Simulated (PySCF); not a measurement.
# C5H7NO: a tour of settings, part 2 of 2

PySCF 2.14.0. Atoms count from 0. The steps go on from the part before.

### 4 Indirect couplings: wB97X-D/pcSseg-0

The job: settings as JSON, then the geometry in Å.

```
{"job": {"kind": "j", "xc": "wB97X-D", "basis": "pcSseg-0", "scf": {"aux": "def2-universal-jfit", "max_cycle": 62}}, "charge": 0, "multiplicity": 1}
C      2.157549     0.153189     0.022128
O      1.106038    -0.694602     0.431526
C     -0.130323    -0.076978     0.427464
C     -1.341626    -0.935294     0.350926
C     -0.955552    -0.105592    -0.855236
C     -1.721117     1.034796    -1.199689
N     -2.325785     1.970520    -1.466100
H      2.237289     1.025033     0.681403
H      3.068595    -0.437624     0.084332
H      2.013283     0.500774    -1.007071
H     -0.178890     0.839026     1.015974
H     -1.189313    -1.999989     0.272387
H     -2.213687    -0.641237     0.914644
H     -0.527140    -0.632494    -1.699831
```

With the program's defaults for keys left out, this is: wB97X-D/pcSseg-0 indirect spin-spin coupling, non-relativistic, gas phase.

The log of the run:

```text
final grid: 115848 points
cycle   1  E = -323.6816337954  dE =  1.350e+00  |g| = 6.919e-01  |ddm| = 4.002e+00
cycle   2  E = -323.5880392388  dE =  9.359e-02  |g| = 1.026e+00  |ddm| = 2.674e+00
cycle   3  E = -323.7940954069  dE = -2.061e-01  |g| = 9.870e-02  |ddm| = 1.389e+00
cycle   4  E = -323.7953942913  dE = -1.299e-03  |g| = 6.362e-02  |ddm| = 1.556e-01
cycle   5  E = -323.7961770469  dE = -7.828e-04  |g| = 6.028e-03  |ddm| = 7.413e-02
cycle   6  E = -323.7961868871  dE = -9.840e-06  |g| = 2.514e-03  |ddm| = 1.375e-02
cycle   7  E = -323.7961886941  dE = -1.807e-06  |g| = 3.825e-04  |ddm| = 6.364e-03
cycle   8  E = -323.7961887489  dE = -5.478e-08  |g| = 1.608e-04  |ddm| = 1.208e-03
cycle   9  E = -323.7961887573  dE = -8.474e-09  |g| = 2.332e-05  |ddm| = 4.514e-04
cycle  10  E = -323.7961887576  dE = -2.605e-10  |g| = 7.697e-06  |ddm| = 8.146e-05
converged SCF energy = -323.7961887576

Indirect spin-spin couplings (Hz)
  i      j    bonds     total        FC       PSO       DSO        SD
  0 C    1 O    1     21.500    22.837    -1.208    -0.130         -
  0 C    2 C    2     -3.087    -2.762    -0.312    -0.012         -
  0 C    3 C    3      8.902     9.080    -0.083    -0.096         -
  0 C    4 C    3      1.063     1.091    -0.017    -0.011         -
  0 C    7 H    1    141.440   139.927     0.655     0.857         -
  0 C    8 H    1    156.305   154.908     0.580     0.818         -
  0 C    9 H    1    142.317   140.809     0.636     0.872         -
  0 C   10 H    3      2.152     2.140     0.011     0.000         -
  0 C   11 H    4     -0.860    -0.626     0.093    -0.327         -
  0 C   12 H    4      0.277     0.512     0.148    -0.382         -
  1 O    2 C    1     28.895    27.847     1.218    -0.170         -
  1 O    3 C    2    -13.573   -13.792     0.221    -0.001         -
  1 O    4 C    2     -3.273    -3.344     0.078    -0.007         -
  1 O    5 C    3      1.117     1.053     0.040     0.024         -
  1 O    7 H    2     -2.834    -2.342    -0.597     0.105         -
  1 O    8 H    2    -12.636   -11.870    -0.815     0.049         -
  1 O    9 H    2     -3.020    -2.478    -0.640     0.099         -
  1 O   10 H    2     -3.397    -3.219    -0.279     0.101         -
  1 O   11 H    3     -2.949    -2.772    -0.108    -0.070         -
  1 O   12 H    3     -3.020    -3.164    -0.075     0.219         -
  1 O   13 H    3     -2.226    -2.143    -0.022    -0.060         -
  2 C    3 C    1     56.649    57.846    -1.467     0.270         -
  2 C    4 C    1     35.638    36.017    -0.678     0.299         -
  2 C    5 C    2     -6.161    -6.078    -0.132     0.049         -
  2 C    6 N    3     -2.685    -2.710    -0.144     0.022     0.147
  2 C    7 H    3      2.171     2.209    -0.111     0.073         -
  2 C    8 H    3     13.353    13.786     0.117    -0.550         -
  2 C    9 H    3      1.870     1.907    -0.098     0.060         -
  2 C   10 H    1    181.978   180.222     0.420     1.335         -
  2 C   11 H    2     -6.310    -6.208     0.050    -0.152         -
  2 C   12 H    2     -2.296    -2.135    -0.016    -0.145         -
  2 C   13 H    2     -4.907    -5.001     0.183    -0.089         -
  3 C    4 C    1     37.265    37.022    -0.006     0.249         -
  3 C    5 C    2     -6.800    -6.610    -0.208     0.018         -
  3 C    6 N    3     -2.504    -2.488    -0.186     0.031     0.140
  3 C    7 H    4     -0.532    -0.328     0.111    -0.315         -
  3 C    9 H    4     -0.405    -0.252     0.114    -0.266         -
  3 C   10 H    2     -0.693    -0.514     0.040    -0.218         -
  3 C   11 H    1    169.647   167.754     0.946     0.948         -
  3 C   12 H    1    167.916   165.972     1.009     0.935         -
  3 C   13 H    2     -3.918    -4.029     0.321    -0.209         -
  4 C    5 C    1    150.996   152.698    -1.995     0.293         -
  4 C    6 N    2      5.433     4.712     0.625     0.060     0.036
  4 C    7 H    4      0.619     0.700     0.073    -0.154         -
  4 C    8 H    4     -0.360    -0.201     0.119    -0.278         -
  4 C    9 H    4      0.261     0.104    -0.085     0.243         -
  4 C   10 H    2      0.129     0.177     0.055    -0.103         -
  4 C   11 H    2     -3.117    -3.233     0.272    -0.156         -
  4 C   12 H    2     -4.409    -4.469     0.255    -0.196         -
  4 C   13 H    1    175.866   173.506     1.158     1.202         -
  5 C    6 N    1    -60.576   -55.872     0.784    -0.030    -5.458
  5 C    9 H    5      0.244     0.156    -0.044     0.131         -
  5 C   10 H    3      4.027     3.887    -0.094     0.235         -
  5 C   11 H    3      4.359     4.575     0.126    -0.342         -
  5 C   12 H    3      7.462     7.383    -0.081     0.160         -
  5 C   13 H    2    -10.098    -9.894    -0.131    -0.073         -
  6 N   10 H    4      0.173     0.119     0.077     0.031    -0.054
  6 N   13 H    3     -2.732    -2.869    -0.150     0.196     0.090
  7 H    8 H    2    -10.785    -9.365     0.965    -2.385         -
  7 H    9 H    2     -9.052    -7.813     0.879    -2.118         -
  7 H   10 H    4      0.996     0.169    -0.741     1.567         -
  7 H   11 H    5     -0.778     0.056     0.528    -1.363         -
  7 H   12 H    5     -0.611    -0.030     0.415    -0.996         -
  7 H   13 H    5     -0.651    -0.048     0.395    -0.997         -
  8 H    9 H    2    -10.649    -9.255     0.946    -2.339         -
  8 H   10 H    4     -1.400    -0.257     0.633    -1.776         -
  8 H   11 H    5     -0.610    -0.004     0.289    -0.895         -
  8 H   12 H    5     -0.744     0.108     0.555    -1.406         -
  8 H   13 H    5     -0.356     0.076     0.200    -0.631         -
  9 H   10 H    4      0.296     0.629     0.138    -0.471         -
  9 H   11 H    5     -0.574     0.005     0.365    -0.944         -
  9 H   12 H    5     -0.734     0.004     0.579    -1.317         -
  9 H   13 H    5      0.737    -0.025    -0.614     1.376         -
 10 H   11 H    3      1.059     2.600     1.079    -2.620         -
 10 H   12 H    3      4.980     5.002    -0.012    -0.011         -
 10 H   13 H    3      0.115     1.461     1.129    -2.475         -
 11 H   12 H    2     -8.671    -7.252     1.322    -2.741         -
 11 H   13 H    3      6.879     6.778     0.040     0.061         -
 12 H   13 H    3      2.422     3.825     1.167    -2.570         -
```

Run time: 24 s. Hardware: 1 thread, shared host.

A normal end doesn't make this result sound: the fitting basis def2-universal-jfit is not made for Coulomb and exchange fitting here. Its HOMO lies at -9.57 eV, against -7.39 eV in step 2 (B97-2/def2-SVP), a different level, so the two don't compare directly.

### 5 Nuclear shieldings: PBE0/pcSseg-1

The job, as its differences from that of step 4:

```diff
@@ -1,2 +1,2 @@
-{"job": {"kind": "j", "xc": "wB97X-D", "basis": "pcSseg-0", "scf": {"aux": "def2-universal-jfit", "max_cycle": 62}}, "charge": 0, "multiplicity": 1}
+{"job": {"kind": "nmr", "xc": "PBE0", "basis": "pcSseg-1", "pop": true}, "charge": 0, "multiplicity": 1}
 C      2.157549     0.153189     0.022128
```

With the program's defaults for keys left out, this is: GIAO PBE0/pcSseg-1 NMR shielding, non-relativistic, gas phase.

The log of the run:

```text
coarse grid: 11920 points
cycle   1  E = -324.1096159398  dE =  1.113e+00  |g| = 6.162e-01  |ddm| = 3.369e+00
cycle   2  E = -323.9341039137  dE =  1.755e-01  |g| = 1.121e+00  |ddm| = 1.562e+00
cycle   3  E = -324.1818260304  dE = -2.477e-01  |g| = 1.823e-01  |ddm| = 1.077e+00
cycle   4  E = -324.1880566996  dE = -6.231e-03  |g| = 7.274e-02  |ddm| = 1.642e-01
cycle   5  E = -324.1890541532  dE = -9.975e-04  |g| = 1.696e-02  |ddm| = 6.316e-02
cycle   6  E = -324.1891141720  dE = -6.002e-05  |g| = 3.670e-03  |ddm| = 1.723e-02
cycle   7  E = -324.1891168673  dE = -2.695e-06  |g| = 1.039e-03  |ddm| = 3.390e-03
final grid: 115848 points
cycle   8  E = -324.2414494653  dE = -2.784e-05  |g| = 1.107e-02  |ddm| = 2.763e-02
cycle   9  E = -324.2414280315  dE =  2.143e-05  |g| = 1.572e-02  |ddm| = 1.776e-02
cycle  10  E = -324.2414727418  dE = -4.471e-05  |g| = 1.450e-03  |ddm| = 1.121e-02
cycle  11  E = -324.2414731653  dE = -4.236e-07  |g| = 3.262e-04  |ddm| = 1.427e-03
cycle  12  E = -324.2414731769  dE = -1.160e-08  |g| = 2.265e-04  |ddm| = 3.513e-04
cycle  13  E = -324.2414731877  dE = -1.082e-08  |g| = 4.077e-05  |ddm| = 1.822e-04
cycle  14  E = -324.2414731881  dE = -3.755e-10  |g| = 8.831e-06  |ddm| = 4.615e-05
converged SCF energy = -324.2414731881

GIAO shielding tensors (ppm)
atom      isotropic    diamagn.    paramagn.     s11        s22        s33       span
  0 C      125.891     245.340    -119.449     96.972     97.311    183.390     86.418
  1 O      293.348     394.899    -101.551    242.679    284.206    353.160    110.481
  2 C      121.192     245.142    -123.950     75.749     97.036    190.791    115.042
  3 C      169.899     253.194     -83.294    145.607    164.451    199.640     54.033
  4 C      182.884     255.062     -72.178    149.802    169.078    229.770     79.968
  5 C       61.875     259.096    -197.221    -57.822    -49.901    293.347    351.169
  6 N      -23.686     340.511    -364.197   -205.852   -176.306    311.101    516.954
  7 H       28.179      29.346      -1.166     24.730     25.744     34.063      9.333
  8 H       27.887      28.279      -0.392     23.861     25.285     34.514     10.653
  9 H       28.259      30.284      -2.025     24.448     26.683     33.646      9.199
 10 H       28.390      31.474      -3.085     23.324     28.107     33.738     10.414
 11 H       30.454      30.590      -0.136     25.535     27.054     38.774     13.238
 12 H       30.612      30.474       0.137     25.549     27.024     39.262     13.713
 13 H       30.552      30.580      -0.028     24.497     28.481     38.677     14.180
```

It took 49 s on 1 thread, shared host.

In short: δ C5 125.1, C2 65.7, C0 61.0, C3 17.0, H7 3.61, H10 3.33 ppm (means over like atoms).

### 6 NMR shieldings: HCTH407/pcSseg-1

The job, as its differences from that of step 5:

```diff
@@ -1,2 +1,2 @@
-{"job": {"kind": "nmr", "xc": "PBE0", "basis": "pcSseg-1", "pop": true}, "charge": 0, "multiplicity": 1}
+{"job": {"kind": "nmr", "xc": "HCTH407", "basis": "pcSseg-1", "pop": false, "scf": {"conv": 1e-06}}, "charge": 0, "multiplicity": 1}
 C      2.157549     0.153189     0.022128
```

With the program's defaults for keys left out, this is: GIAO HCTH407/pcSseg-1 NMR shielding, non-relativistic, gas phase.

The log of the run:

```text
final grid: 115848 points
cycle   1  E = -324.4628961340  dE =  9.067e-01  |g| = 7.365e-01  |ddm| = 3.430e+00
cycle   2  E = -324.0489892903  dE =  4.139e-01  |g| = 1.576e+00  |ddm| = 2.560e+00
cycle   3  E = -324.5458300888  dE = -4.968e-01  |g| = 3.729e-01  |ddm| = 2.005e+00
cycle   4  E = -324.5751647895  dE = -2.933e-02  |g| = 1.279e-01  |ddm| = 3.406e-01
cycle   5  E = -324.5782385987  dE = -3.074e-03  |g| = 4.694e-02  |ddm| = 1.437e-01
cycle   6  E = -324.5786991226  dE = -4.605e-04  |g| = 9.545e-03  |ddm| = 4.602e-02
cycle   7  E = -324.5787178037  dE = -1.868e-05  |g| = 2.990e-03  |ddm| = 9.946e-03
cycle   8  E = -324.5787199257  dE = -2.122e-06  |g| = 5.644e-04  |ddm| = 3.142e-03
cycle   9  E = -324.5787199858  dE = -6.008e-08  |g| = 2.359e-04  |ddm| = 6.744e-04
converged SCF energy = -324.5787199858

GIAO shielding tensors (ppm)
atom      isotropic    diamagn.    paramagn.     s11        s22        s33       span
  0 C      122.409     244.795    -122.386     92.127     93.925    181.174     89.047
  1 O      273.291     394.649    -121.358    221.156    264.033    334.683    113.527
  2 C      116.571     245.575    -129.004     70.763     92.223    186.728    115.966
  3 C      166.708     253.339     -86.631    143.042    161.208    195.875     52.833
  4 C      178.680     254.858     -76.178    146.006    164.267    225.767     79.761
  5 C       65.541     258.946    -193.405    -51.043    -43.231    290.897    341.940
  6 N      -12.461     341.810    -354.271   -186.483   -160.102    309.202    495.684
  7 H       28.078      29.430      -1.351     24.701     25.771     33.761      9.060
  8 H       27.827      28.316      -0.489     24.046     25.327     34.110     10.064
  9 H       28.140      30.493      -2.354     24.570     26.434     33.415      8.845
 10 H       28.288      32.024      -3.736     23.404     28.064     33.397      9.993
 11 H       30.489      30.687      -0.198     25.760     27.418     38.288     12.528
 12 H       30.607      30.522       0.085     25.732     27.336     38.753     13.021
 13 H       30.490      31.006      -0.516     24.622     28.712     38.136     13.514
```

Run time: 47 s. Hardware: 1 thread, shared host.

In short: δ C5 118.1, C2 67.1, C0 61.2, C3 16.9, H7 3.65, H10 3.38 ppm (means over like atoms).

### 7 Run by run: NMR shifts

Shifts (ppm) of some atoms, chosen among heavy atoms and hydrogens apart, means over like atoms, with basis size and wall time:

```tsv
run	C5	C2	C0	H7	H10	O1	N6	functions	time
B97-2/def2-SVP	111.3	61.6	56.9	3.40	3.14	37.3	259.4	133	34 s
PBE0/pcSseg-1	125.1	65.7	61.0	3.61	3.33	42.7	291.4	154	49 s
HCTH407/pcSseg-1	118.1	67.1	61.2	3.65	3.38	60.9	278.6	154	47 s
```

### 8 Outcome

What follows sums up all 2 parts.

| quantity | value |
| --- | --- |
| 13C shifts against TMS (B97-2/def2-SVP) | 111.3, 61.6, 56.9, 15.1, 2.9 ppm |
| 1H shifts against TMS (B97-2/def2-SVP, means over atoms taken as alike) | 3.40, 3.14, 1.05, 0.96, 0.91 ppm |
| 17O shifts against H2O (B97-2/def2-SVP) | 37.3 ppm |
| 15N shifts against NH3 (B97-2/def2-SVP) | 259.4 ppm |
| surface potential, least and greatest | -1.87 V and 1.20 V |
| range of the shift of N6 | 259.4 to 291.4 ppm |
| property runs in this session | 5, of which 0 failed and 2 gave unsound results |

What this shows: Single values in the summary come from the first run of each kind that ended normally (B97-2/def2-SVP), which need not be the best level. At B97-2/def2-SVP: The largest span, 469 ppm, is at N6, where the paramagnetic term is -319 ppm. In ppm, N6 moves most: its shift spreads over 32.0 ppm, from 259.4 (B97-2/def2-SVP) to 291.4 (PBE0/pcSseg-1).
